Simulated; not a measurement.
# Pb2O: a trial structure relaxed, part 3 of 4

Where does Pb2O go from the start given, anti-quartz type (P3_121, No. 152)?

DFT PBE, scalar-relativistic, plane waves, PAW.

## (4) The relaxation

input.yaml

```yaml
crystal:
  lattice:
    - [5.9431045206, 0.0, 0.0]
    - [-2.9715522603, 5.1468794922, 0.0]
    - [0.0, 0.0, 7.261507652]
  atoms:
    - { symbol: Pb, position: [0.3042681035, 0.320671819, 0.2535826965] }
    - { symbol: Pb, position: [0.679328181, 0.9835962844, 0.5869160298] }
    - { symbol: Pb, position: [0.0164037156, 0.6957318965, 0.9202493632] }
    - { symbol: Pb, position: [0.320671819, 0.3042681035, 0.7464173035] }
    - { symbol: Pb, position: [0.9835962844, 0.679328181, 0.4130839702] }
    - { symbol: Pb, position: [0.6957318965, 0.0164037156, 0.0797506368] }
    - { symbol: O, position: [0.416176264, 0.0, 0.3333333333] }
    - { symbol: O, position: [0.0, 0.416176264, 0.6666666667] }
    - { symbol: O, position: [0.583823736, 0.583823736, 0.0] }
basis:
  ecutwfc: 420
kpoints:
  mp_grid: { grid: [6, 6, 6] }
hamiltonian:
  xc: pbe
scf:
  occupations: { method: gaussian, width: 0.01 }
output:
  forces: true
  stress: true
  eigenvalues: true
relax:
  adjacent_minimum: "off"
  f_tol: 0.01
  max_steps: 80
  cell: { stress_tol: 0.05 }
```

Command:

```
dft run input.yaml --threads 1 --pin off --max-ram 2560MiB --backend cpu --events-out ev --progress --plain --runs-dir out
```

Log:

```text
Warning: RAYON_NUM_THREADS=1 ignored (pool sized by the plan → 1); use --threads N
Engine: dft, aarch64-unknown-linux-gnu
Pseudopotentials: kind: paw
Pseudopotential: Pb, paw, valence charge 14, recommended cutoff 420 eV (normal), Pb.paw
Pseudopotential: O, paw, valence charge 6, recommended cutoff 420 eV (normal), O.paw
Functional definition: PBE
  parameter kappa = 0.804
  parameter beta = 0.06672455060314922
  exchange = pbe_x(kappa = kappa, mu = beta*pi^2/3)
  correlation = pbe_c(beta = beta)
Crystal: 9 atoms, lattice volume = 222.118 Å³
Basis set: ecut = 420 eV, 4345 PW (Γ), exchange–correlation on 80×80×100 points (8 copies of the dense FFT grid, shifted against one another)
Bands: 62, of which v1, the nominal top of the filled ones, is band 51 counted from 1 (50 counted from 0)
Symmetry: 6 space group operations
Space group: P3121 (ITA 152), of the structure as read, at distance tolerance 6.1e-5 Å
k-points: 34 of 216 (time reversal used)
Non-local potential: Pb, projectors of the file, l = 0: 2, l = 1: 2, l = 2: 2, l = 3: 2
Non-local potential: O, projectors of the file, l = 0: 2, l = 1: 2, l = 2: 1
PAW form: soft (Blöchl's): semilocal exchange-correlation on the pseudo side does not see the compensation charge
PAW one-centre angular grid: Pb, 590 points (default); XC on 64 Gauss nodes
PAW one-centre angular grid: O, 110 points (default); XC on 64 Gauss nodes
Initial density: superposition of atomic densities (neutral atoms: chi_scale 0, normalization atom), corrected by the library's trained network
Initial wavefunctions: pseudopotential atomic-orbital guess
Functional: x = pbe(κ = 0.804, μ = 0.2195149727645171), c = pbe(β = 0.06672455060314922)
SCF iter   1: F=—  HF=-73137.474268 eV  |F-HF|=—  |Δ(HF+E_count)|=         —  Δρ=3.59e-3  dr2=2.29e-2  ethr=1.77e-3  ⟨swp⟩=7.1  Hψ=9379  notcnv=0  defer=4
preconditioner: auto → Resta (q_TF=auto, 2.396 Å⁻¹)  ε∞=3.7  [insulator: Δε(μ)=0.023 eV  Ē_g=15.203 eV  σ=0.010 eV  W_gap=0.86  n_scr=52 (ndim 8)  ℏωp=25.2 eV  f_vac=0.000  D(μ)=1.27/eV (n_scr^D=2)  ε∞_Penn≈3.7]
SCF iter   2: F=—  HF=-73137.473255 eV  |F-HF|=—  |Δ(HF+E_count)|=   1.01e-3  Δρ=1.85e-3  dr2=7.62e-3  ethr=2.25e-5  ⟨swp⟩=2.9  Hψ=3828  notcnv=0  defer=138
SCF iter   3: F=—  HF=-73137.472235 eV  |F-HF|=—  |Δ(HF+E_count)|=   1.02e-3  Δρ=2.34e-4  dr2=1.28e-4  ethr=7.47e-6  ⟨swp⟩=2.4  Hψ=2775  notcnv=0  defer=138
SCF iter   4: F=—  HF=-73137.472275 eV  |F-HF|=—  |Δ(HF+E_count)|=   3.93e-5  Δρ=6.74e-5  dr2=1.17e-5  ethr=1.26e-7  ⟨swp⟩=2.6  Hψ=3637  notcnv=0  defer=138
SCF iter   5: F=—  HF=-73137.472219 eV  |F-HF|=—  |Δ(HF+E_count)|=   5.62e-5  Δρ=1.41e-5  dr2=4.88e-7  ethr=1.14e-8  ⟨swp⟩=2.9  Hψ=3684  notcnv=0  defer=138
SCF iter   6: F=-73137.472219 eV  HF=-73137.472219 eV  |F-HF|=2.65e-8  |Δ(HF+E_count)|=   4.33e-7  Δρ=3.21e-6  dr2=2.80e-8  ethr=9.80e-11  ⟨swp⟩=10.9  Hψ=10888  notcnv=0
SCF 1 converged in 6 iterations: F = -73137.472219 eV  dr2 = 2.80e-8
relax step   1: F+E_penalty+E_count = -73137.47221900 eV  Δ(F+E_penalty+E_count) = +0.000e0 eV  max|allowed force component| = 3.669e-2 eV/Å  Δτ_max = 0.0000 Å  P = -0.160 GPa  Ω = 222.118 Å³  (6 SCF iters, dr2 threshold 1.00e-7 eV, accepted)
Crystal: 9 atoms, lattice volume = 219.805 Å³
Basis set: ecut = 420 eV, 4259 PW (Γ), exchange–correlation on 80×80×100 points (8 copies of the dense FFT grid, shifted against one another)
Initial density: handed on by an earlier stage of this run
Initial wavefunctions: those handed on with the density
iter 1 solved again at ethr=2.14e-5 eV; its pass at ethr=3.10e-3 eV (dr2=2.18e-2 eV) is discarded
SCF iter   1: F=—  HF=-73137.437567 eV  |F-HF|=—  |Δ(HF+E_count)|=         —  Δρ=2.93e-3  dr2=2.23e-2  ethr=2.14e-5  ⟨swp⟩=3.6  Hψ=10661  notcnv=0
preconditioner: auto → Resta (q_TF=auto, 2.401 Å⁻¹)  ε∞=3.8  [insulator: Δε(μ)=0.029 eV  Ē_g=15.220 eV  σ=0.010 eV  W_gap=0.52  n_scr=52 (ndim 8)  ℏωp=25.3 eV  f_vac=0.000  D(μ)=8.74/eV (n_scr^D=72)  ε∞_Penn≈3.8]
SCF iter   2: F=—  HF=-73137.433944 eV  |F-HF|=—  |Δ(HF+E_count)|=   3.62e-3  Δρ=1.40e-3  dr2=4.55e-3  ethr=2.14e-5  ⟨swp⟩=3.1  Hψ=4087  notcnv=0
preconditioner: auto → Kerker (q_TF=auto, 2.401 Å⁻¹)  [metal: Δε(μ)=0.006 eV  Ē_g=15.223 eV  σ=0.010 eV  W_gap=0.31  n_scr=52 (ndim 8)  ℏωp=25.3 eV  f_vac=0.000  D(μ)=7.68/eV (n_scr^D=58)]
SCF iter   3: F=—  HF=-73137.433604 eV  |F-HF|=—  |Δ(HF+E_count)|=   3.40e-4  Δρ=3.92e-4  dr2=4.87e-4  ethr=4.46e-6  ⟨swp⟩=2.9  Hψ=3801  notcnv=0
SCF iter   4: F=—  HF=-73137.433616 eV  |F-HF|=—  |Δ(HF+E_count)|=   1.26e-5  Δρ=9.88e-5  dr2=3.23e-5  ethr=4.77e-7  ⟨swp⟩=2.5  Hψ=2635  notcnv=0
SCF iter   5: F=—  HF=-73137.433581 eV  |F-HF|=—  |Δ(HF+E_count)|=   3.56e-5  Δρ=3.08e-5  dr2=3.94e-6  ethr=3.16e-8  ⟨swp⟩=3.0  Hψ=3841  notcnv=0
SCF iter   6: F=—  HF=-73137.433581 eV  |F-HF|=—  |Δ(HF+E_count)|=   1.77e-7  Δρ=8.91e-6  dr2=3.42e-7  ethr=3.86e-9  ⟨swp⟩=2.4  Hψ=2492  notcnv=0
SCF iter   7: F=-73137.433581 eV  HF=-73137.433581 eV  |F-HF|=8.05e-9  |Δ(HF+E_count)|=   2.61e-8  Δρ=3.08e-6  dr2=3.63e-8  ethr=3.17e-10  ⟨swp⟩=6.0  Hψ=8034  notcnv=0
SCF 2 converged in 7 iterations: F = -73137.433581 eV  dr2 = 3.63e-8
relax step   2: F+E_penalty+E_count = -73137.43358088 eV  Δ(F+E_penalty+E_count) = +3.864e-2 eV  max|allowed force component| = 1.852e-1 eV/Å  Δτ_max = 0.0752 Å  P = +0.105 GPa  Ω = 219.805 Å³  energy of the carried Pulay correction = +2.539e-3 eV  (7 SCF iters, dr2 threshold 3.23e-7 eV, rejected (line search))
Crystal: 9 atoms, lattice volume = 220.592 Å³
Basis set: ecut = 420 eV, 4309 PW (Γ), exchange–correlation on 80×80×100 points (8 copies of the dense FFT grid, shifted against one another)
iter 1 solved again at ethr=1.21e-5 eV; its pass at ethr=3.10e-3 eV (dr2=1.23e-2 eV) is discarded
SCF iter   1: F=—  HF=-73137.479855 eV  |F-HF|=—  |Δ(HF+E_count)|=         —  Δρ=2.22e-3  dr2=1.21e-2  ethr=1.21e-5  ⟨swp⟩=4.6  Hψ=10867  notcnv=0  defer=1
preconditioner: auto → Resta (q_TF=auto, 2.399 Å⁻¹)  ε∞=3.7  [insulator: Δε(μ)=0.058 eV  Ē_g=15.228 eV  σ=0.010 eV  W_gap=0.84  n_scr=52 (ndim 8)  ℏωp=25.3 eV  f_vac=0.000  D(μ)=3.99/eV (n_scr^D=22)  ε∞_Penn≈3.7]
SCF iter   2: F=—  HF=-73137.477933 eV  |F-HF|=—  |Δ(HF+E_count)|=   1.92e-3  Δρ=1.09e-3  dr2=2.61e-3  ethr=1.19e-5  ⟨swp⟩=3.4  Hψ=4069  notcnv=0
SCF iter   3: F=—  HF=-73137.477767 eV  |F-HF|=—  |Δ(HF+E_count)|=   1.66e-4  Δρ=2.31e-4  dr2=1.51e-4  ethr=2.56e-6  ⟨swp⟩=2.9  Hψ=3762  notcnv=0
SCF iter   4: F=—  HF=-73137.477794 eV  |F-HF|=—  |Δ(HF+E_count)|=   2.67e-5  Δρ=3.82e-5  dr2=2.96e-6  ethr=1.48e-7  ⟨swp⟩=2.6  Hψ=2693  notcnv=0
SCF iter   5: F=—  HF=-73137.477744 eV  |F-HF|=—  |Δ(HF+E_count)|=   5.00e-5  Δρ=8.21e-6  dr2=1.74e-7  ethr=2.90e-9  ⟨swp⟩=2.9  Hψ=3706  notcnv=0
SCF iter   6: F=—  HF=-73137.477744 eV  |F-HF|=—  |Δ(HF+E_count)|=   4.44e-8  Δρ=2.04e-6  dr2=1.18e-8  ethr=1.70e-10  ⟨swp⟩=2.0  Hψ=3741  notcnv=0
SCF iter   7: F=—  HF=-73137.477744 eV  |F-HF|=—  |Δ(HF+E_count)|=   3.78e-9  Δρ=5.06e-7  dr2=5.38e-10  ethr=1.15e-11  ⟨swp⟩=2.7  Hψ=3790  notcnv=0
SCF iter   8: F=-73137.477744 eV  HF=-73137.477744 eV  |F-HF|=2.91e-11  |Δ(HF+E_count)|=  3.35e-10  Δρ=1.01e-7  dr2=2.14e-11  ethr=1.00e-12  ⟨swp⟩=6.4  Hψ=8929  notcnv=0
SCF 3 converged in 8 iterations: F = -73137.477744 eV  dr2 = 2.14e-11
relax step   3: F+E_penalty+E_count = -73137.47774405 eV  Δ(F+E_penalty+E_count) = -5.525e-3 eV  max|allowed force component| = 2.752e-2 eV/Å  Δτ_max = 0.0166 Å  P = +0.045 GPa  Ω = 220.592 Å³  energy of the carried Pulay correction = +1.672e-3 eV  (8 SCF iters, accepted)
[... 12 lines left out ...]
relax step   4: F+E_penalty+E_count = -73137.47792723 eV  Δ(F+E_penalty+E_count) = -1.832e-4 eV  max|allowed force component| = 2.039e-2 eV/Å  Δτ_max = 0.0009 Å  P = +0.025 GPa  Ω = 220.594 Å³  energy of the carried Pulay correction = +1.670e-3 eV  (6 SCF iters, dr2 threshold 4.73e-8 eV, accepted)
[... 12 lines left out ...]
relax step   5: F+E_penalty+E_count = -73137.47815029 eV  Δ(F+E_penalty+E_count) = -2.231e-4 eV  max|allowed force component| = 3.972e-3 eV/Å  Δτ_max = 0.0018 Å  P = +0.010 GPa  Ω = 220.554 Å³  energy of the carried Pulay correction = +1.715e-3 eV  (6 SCF iters, dr2 threshold 2.60e-8 eV, accepted)
Initial wavefunctions: pseudopotential atomic-orbital guess (no wavefunctions were taken with the density)
iter 1 solved again at ethr=5.62e-8 eV; its pass at ethr=3.10e-3 eV (dr2=5.73e-5 eV) is discarded
SCF iter   1: F=—  HF=-73137.476578 eV  |F-HF|=—  |Δ(HF+E_count)|=         —  Δρ=3.55e-5  dr2=4.62e-7  ethr=5.62e-8  ⟨swp⟩=4.1  Hψ=15872  notcnv=0
SCF iter   2: F=—  HF=-73137.476529 eV  |F-HF|=—  |Δ(HF+E_count)|=   4.83e-5  Δρ=1.68e-5  dr2=7.56e-8  ethr=4.53e-10  ⟨swp⟩=2.2  Hψ=3866  notcnv=0
SCF iter   3: F=—  HF=-73137.476529 eV  |F-HF|=—  |Δ(HF+E_count)|=   2.58e-7  Δρ=2.74e-6  dr2=2.47e-9  ethr=7.41e-11  ⟨swp⟩=2.0  Hψ=3843  notcnv=0
iter 4 did not close the SCF: its close was put off for the readings that it lacked (scf_convergence_deferred on its scf_iter line)
SCF iter   4: F=-73137.476530 eV  HF=-73137.476530 eV  |F-HF|=2.91e-11  |Δ(HF+E_count)|=   8.53e-9  Δρ=1.68e-7  dr2=2.44e-11  ethr=2.42e-12  ⟨swp⟩=2.0  Hψ=3843  notcnv=0
iter 5 did not close the SCF: its close was put off for the readings that it lacked (scf_convergence_deferred on its scf_iter line)
SCF iter   5: F=-73137.476530 eV  HF=-73137.476530 eV  |F-HF|=0.00e0  |Δ(HF+E_count)|=    0.00e0  Δρ=3.60e-8  dr2=2.39e-12  ethr=1.00e-12  ⟨swp⟩=1.0  Hψ=2108  notcnv=0
iter 6 did not close the SCF: its close was put off for the readings that it lacked (scf_convergence_deferred on its scf_iter line)
SCF iter   6: F=-73137.476530 eV  HF=-73137.476530 eV  |F-HF|=4.37e-11  |Δ(HF+E_count)|=    0.00e0  Δρ=7.86e-9  dr2=1.46e-13  ethr=1.00e-12  ⟨swp⟩=1.0  Hψ=2108  notcnv=0
iter 7 did not close the SCF: its close was put off for the readings that it lacked (scf_convergence_deferred on its scf_iter line)
SCF iter   7: F=-73137.476530 eV  HF=-73137.476530 eV  |F-HF|=1.46e-11  |Δ(HF+E_count)|=  1.46e-11  Δρ=1.67e-9  dr2=6.12e-15  ethr=1.00e-12  ⟨swp⟩=1.0  Hψ=2108  notcnv=0
SCF iter   8: F=-73137.476530 eV  HF=-73137.476530 eV  |F-HF|=0.00e0  |Δ(HF+E_count)|=    0.00e0  Δρ=3.50e-10  dr2=3.29e-16  ethr=1.00e-12  ⟨swp⟩=1.8  Hψ=4436  notcnv=0
SCF 6 converged in 8 iterations: F = -73137.476530 eV  dr2 = 3.29e-16
relax step   6: F+E_penalty+E_count = -73137.47652951 eV  Δ(F+E_penalty+E_count) = +1.621e-3 eV  max|allowed force component| = 3.997e-3 eV/Å  Δτ_max = 0.0000 Å  P = -0.003 GPa  Ω = 220.554 Å³  stress off target by 3.29e-3 GPa  SCF on the basis re-selected at this cell (its energy is not comparable with the rows above)  (8 SCF iters)
basis re-selected at this cell: Δ(F+E_penalty+E_count) = +1.621e-3 eV, ΔP = -0.012 GPa vs the last step (what re-selecting the basis moved, of the pressure what is left beyond the Pulay correction that the steps carried, after the strain that the cell walked since its last selection, with what the two solves' SCF thresholds leave and, on support functions, any second-order correction that the steps lacked; it is no measure of the basis error at this ecutwfc). This SCF's stress stands 3.29e-3 GPa from its target on what of the cell is left free (relax.cell.stress_tol is 5.00e-2 GPa) and its largest allowed force component is 4.00e-3 eV/Å (relax.f_tol is 1.00e-2 eV/Å): within both
SCF converged after 8 iterations
Free energy (F): -73137.476530 eV
Harris-Foulkes:  -73137.476530 eV  (|F-HF|=0.00e0)
Internal energy: -73137.476333 eV  (E = F + TS)
E sigma→0 (E₀):  -73137.476431 eV
Entropy (-TS):   -0.000196 eV (-0.022 meV/atom)
Fermi energy:    9.529060 eV
--- Per-component energies (eV) ---
  E_band       = -326.777729
  E_kinetic    = 2247.200287
  E_local      = -7571.970966  (includes V_loc(G=0)·N_el)
  E_nonlocal   = 2244.686493
  E_hartree    = 2968.265018
  E_xc         = -1543.028273
  E_vxc        = -1073.002073  (∫ρ·V_xc dr)
  E_paw        = -62904.318366  (= ΣΔE_a)
  E_vpaw       = -2110.228831  (= ΣTr[D̂ρ^β])
  E_aug_tail   = 0.007326  (compensation charges beyond the density's cutoff)
  E_ewald      = -8578.317852
  E_smearing   = -0.000196  (= −TS)
  E_closure    = -0.000000  (closes the sum)
  Σ components = -73137.476530   (vs F -73137.476530, Δ=0.00e0)
--- Forces (eV/Å), atoms counted from 1 ---
  atom   1  Pb    -0.00076805     0.00356292    -0.00134303
  atom   2  Pb    -0.00270156    -0.00244661    -0.00134303
  atom   3  Pb     0.00346960    -0.00111631    -0.00134303
  atom   4  Pb     0.00346960     0.00111631     0.00134303
  atom   5  Pb    -0.00076805    -0.00356292     0.00134303
  atom   6  Pb    -0.00270156     0.00244661     0.00134303
  atom   7  O      0.00399712     0.00000000     0.00000000
  atom   8  O     -0.00199856     0.00346161    -0.00000000
  atom   9  O     -0.00199856    -0.00346161     0.00000000
  max |Σ_I F_I| component: 1.37e-16 eV/Å
--- Stress (GPa, compression-positive) ---
       -0.003286      -0.000000      -0.000000
       -0.000000      -0.003286       0.000000
       -0.000000       0.000000      -0.001484
  P = ⅓ Tr σ = -0.0027 GPa (-0.027 kbar)
--- Band table (eV; the first three rows and the last of 34) ---
  k-point 0: bands = ["-9.1670", "-9.1670", "-9.1289", "-7.6079", "-7.6079", "-7.6027", "-7.5972", "-7.5972", "-7.5806", "-7.5806", "-7.5803", "-7.5321", "-7.5321", "-7.5235", "-7.4967", "-7.4820", "-7.4664", "-7.4664", "-7.4614", "-7.4555", "-7.4484", "-7.4484", "-7.4274", "-7.4274", "-7.4101", "-7.4101", "-7.3746", "-7.3661", "-7.3661", "-7.3618", "-7.1468", "-6.7698", "-6.7698", "-0.0354", "0.9793", "0.9793", "1.4013", "1.4013", "2.9858", "4.6950", "4.9541", "5.3875", "5.3875", "6.1020", "6.1020", "6.2738", "6.8108", "6.8108", "7.8539", "9.1889", "9.1889", "9.5663", "9.5663", "11.3018", "11.3018", "11.8346", "11.8440", "12.6955", "12.6955", "12.8854", "13.0368", "13.6549"]
  k-point 1: bands = ["-9.1816", "-9.1499", "-9.1272", "-7.6054", "-7.5989", "-7.5987", "-7.5975", "-7.5958", "-7.5842", "-7.5764", "-7.5652", "-7.5438", "-7.5295", "-7.5196", "-7.4982", "-7.4836", "-7.4706", "-7.4682", "-7.4621", "-7.4506", "-7.4495", "-7.4489", "-7.4360", "-7.4216", "-7.4185", "-7.4107", "-7.3765", "-7.3743", "-7.3690", "-7.3675", "-7.1298", "-6.8564", "-6.6951", "-0.0087", "0.7065", "1.1749", "1.3564", "1.5432", "2.8271", "4.7925", "4.9976", "5.3337", "5.4584", "5.9062", "6.1842", "6.3569", "6.7727", "6.8486", "8.0281", "8.9768", "9.3653", "9.4971", "9.9760", "11.0152", "11.2026", "11.7402", "11.8267", "12.1740", "12.6015", "12.9314", "13.3833", "13.8856"]
  k-point 2: bands = ["-9.1910", "-9.1349", "-9.1247", "-7.6067", "-7.6012", "-7.6009", "-7.5941", "-7.5769", "-7.5627", "-7.5559", "-7.5487", "-7.5454", "-7.5347", "-7.5087", "-7.5068", "-7.4877", "-7.4825", "-7.4820", "-7.4577", "-7.4544", "-7.4538", "-7.4432", "-7.4407", "-7.4353", "-7.4208", "-7.4113", "-7.4063", "-7.3768", "-7.3735", "-7.3714", "-7.0849", "-6.9431", "-6.6444", "0.0749", "0.4382", "1.2611", "1.3680", "1.7797", "2.4768", "5.0065", "5.1246", "5.3649", "5.4112", "5.6222", "6.2748", "6.5539", "6.6930", "6.8504", "8.4815", "8.6893", "9.3881", "9.7859", "10.4457", "10.8978", "11.0411", "11.1367", "11.6537", "12.2206", "12.4978", "12.6936", "13.7363", "14.1346"]
  k-point 33: bands = ["-9.1416", "-9.1416", "-9.1128", "-7.6119", "-7.6119", "-7.6055", "-7.5916", "-7.5916", "-7.5478", "-7.5473", "-7.5368", "-7.5368", "-7.5269", "-7.5023", "-7.5023", "-7.4883", "-7.4822", "-7.4822", "-7.4674", "-7.4674", "-7.4629", "-7.4620", "-7.4431", "-7.4431", "-7.4186", "-7.4163", "-7.4057", "-7.4057", "-7.3722", "-7.3722", "-6.9586", "-6.8387", "-6.8387", "0.2440", "0.2440", "0.5937", "1.5344", "1.5344", "2.2848", "5.3969", "5.3969", "5.5679", "5.8190", "5.9862", "5.9862", "6.2013", "6.9037", "6.9037", "8.9406", "8.9406", "9.2441", "9.6035", "10.4794", "10.4794", "11.6768", "12.0201", "12.0201", "12.4608", "12.5113", "12.5113", "14.0811", "14.2990"]
--- Relaxed structure (5 steps of the walk, 4 accepted, 1 SCFs on fresh bases) ---
  F+E_penalty+E_count = -73137.47652951 eV   max|allowed force component| = 3.997e-3 eV/Å   (the final SCF, on the basis selected at the relaxed cell)
  cell:  # Å, volume = 220.5537 Å³
    - [5.94124225565142, 2.519984490984746e-34, 1.481175552866053e-18]
    - [-2.97062112782571, 5.14526672343169, -7.4058777643302655e-19]
    - [1.809755755396242e-18, 1.0776539955277451e-33, 7.214880544985816]
  atoms:
    - { symbol: Pb, position: [0.3049968992386519, 0.322275024256188, 0.2556042098991066] }
    - { symbol: Pb, position: [0.677724975743812, 0.9827218749824639, 0.5889375432324401] }
    - { symbol: Pb, position: [0.017278125017536172, 0.6950031007613482, 0.9222708765657733] }
    - { symbol: Pb, position: [0.3222750242561879, 0.3049968992386519, 0.7443957901008934] }
    - { symbol: Pb, position: [0.982721874982464, 0.6777249757438121, 0.4110624567675601] }
    - { symbol: Pb, position: [0.6950031007613481, 0.017278125017536134, 0.07772912343422675] }
    - { symbol: O, position: [0.41713229532107343, -5.3833373978224594e-20, 0.33333333333333337] }
    - { symbol: O, position: [-2.795864827030533e-17, 0.4171322953210734, 0.6666666666666667] }
    - { symbol: O, position: [0.5828677046789268, 0.5828677046789268, 3.6045034020956696e-20] }
```

It took 4.5 min on 1 thread of Arm Neoverse V2, shared host; peak memory 0.62 GiB.

Step by step:

```
step  E - E(step 1) (eV/cell)  largest force component (eV/Å)  pressure (GPa)  volume (Å³)
   1                   0.0000                          0.0367           -0.16       222.12
   2                   0.0386                          0.1852            0.10       219.81
   3                  -0.0055                          0.0275            0.05       220.59
   4                  -0.0057                          0.0204            0.02       220.59
   5                  -0.0059                          0.0040            0.01       220.55
   6                  -0.0043                          0.0040            0.00       220.55
```

Step 1 is the start. Step 6 repeats the geometry before it on a plane-wave basis chosen anew for that cell, so its energy need not be comparable with the rows above. Step 2 was tried and not accepted.

|  | before | after | change |
| --- | --- | --- | --- |
| a (Å) | 5.943 | 5.941 | 0.0 % |
| b (Å) | 5.943 | 5.941 | 0.0 % |
| c (Å) | 7.262 | 7.215 | -0.6 % |
| volume (Å³/atom) | 24.68 | 24.51 | -0.7 % |
| shortest distance (Å) | 2.383 | 2.387 | +0.2 % |
| space group (0.01 Å) | P3_121 | P3_121 | same |

The run keeps the 6 symmetry operations of the start, so it could not have lowered the symmetry.

## (5) Changing settings: occupations.method fermi_dirac, occupations.width 0.15, chi_scale 0.0

input.yaml

```yaml
crystal:
  lattice:
    - [5.9412422557, 0.0, 0.0]
    - [-2.9706211278, 5.1452667234, 0.0]
    - [0.0, 0.0, 7.214880545]
  atoms:
    - { symbol: Pb, position: [0.3049968992, 0.3222750243, 0.2556042099] }
    - { symbol: Pb, position: [0.6777249757, 0.982721875, 0.5889375432] }
    - { symbol: Pb, position: [0.017278125, 0.6950031008, 0.9222708766] }
    - { symbol: Pb, position: [0.3222750243, 0.3049968992, 0.7443957901] }
    - { symbol: Pb, position: [0.982721875, 0.6777249757, 0.4110624568] }
    - { symbol: Pb, position: [0.6950031008, 0.017278125, 0.0777291234] }
    - { symbol: O, position: [0.4171322953, 0.0, 0.3333333333] }
    - { symbol: O, position: [0.0, 0.4171322953, 0.6666666667] }
    - { symbol: O, position: [0.5828677047, 0.5828677047, 0.0] }
basis:
  ecutwfc: 420
kpoints:
  mp_grid: { grid: [6, 6, 6] }
hamiltonian:
  xc: pbe
scf:
  occupations: { method: fermi_dirac, width: 0.15 }
  initial_density: { chi_scale: 0.0 }
output:
  forces: true
  eigenvalues: true
  stress: true
```

Command:

```
dft run input.yaml --threads 1 --pin off --max-ram 2560MiB --backend cpu --events-out ev --progress --plain --runs-dir out
```

Log (excerpt; [...] marks lines left out):

```text
Warning: RAYON_NUM_THREADS=1 ignored (pool sized by the plan → 1); use --threads N
band count auto-derived: 64 (N_el = 102.0; filled up to band 51; 62 by the electrons, moments and atoms)
[...]
Pseudopotentials: kind: paw
Pseudopotential: Pb, paw, valence charge 14, recommended cutoff 420 eV (normal), Pb.paw
Pseudopotential: O, paw, valence charge 6, recommended cutoff 420 eV (normal), O.paw
Functional definition: PBE
[...]
Crystal: 9 atoms, lattice volume = 220.554 Å³
[...]
  atom   5  Pb     0.01016724    -0.06729820    -0.01843805
  atom   6  Pb    -0.06336557     0.02484401    -0.01843805
  atom   7  O      0.06534935    -0.00000000     0.00000000
  atom   8  O     -0.03267467     0.05659420     0.00000000
[...]
--- Stress (GPa, compression-positive) ---
        0.161941       0.000000      -0.000000
        0.000000       0.161941       0.000000
       -0.000000       0.000000      -0.144699
  P = ⅓ Tr σ = 0.0597 GPa (0.597 kbar)
--- Band table (eV; the first three rows and the last of 34) ---
[...]
```

It took 43 s on 1 thread of Arm Neoverse V2, shared host; peak memory 0.59 GiB.

| run | ending | energy change | pressure (GPa) | gap (eV) | force (eV/Å) | cycles | time |
| --- | --- | --- | --- | --- | --- | --- | --- |
| step 4 | converged | 0 | 0.0 | 0.00 | 0.00 | - | 4.5 min |
| variant | converged | +1.5 meV/atom (σ→0) | 0.1 | 0.00 | 0.07 | 10 | 43 s |

Changing the smearing and start moves the energy by +1.5 meV/atom (σ→0 values), and the largest force goes from 0.00 to 0.07 eV/Å.

(Continued in part 4 of 4.)
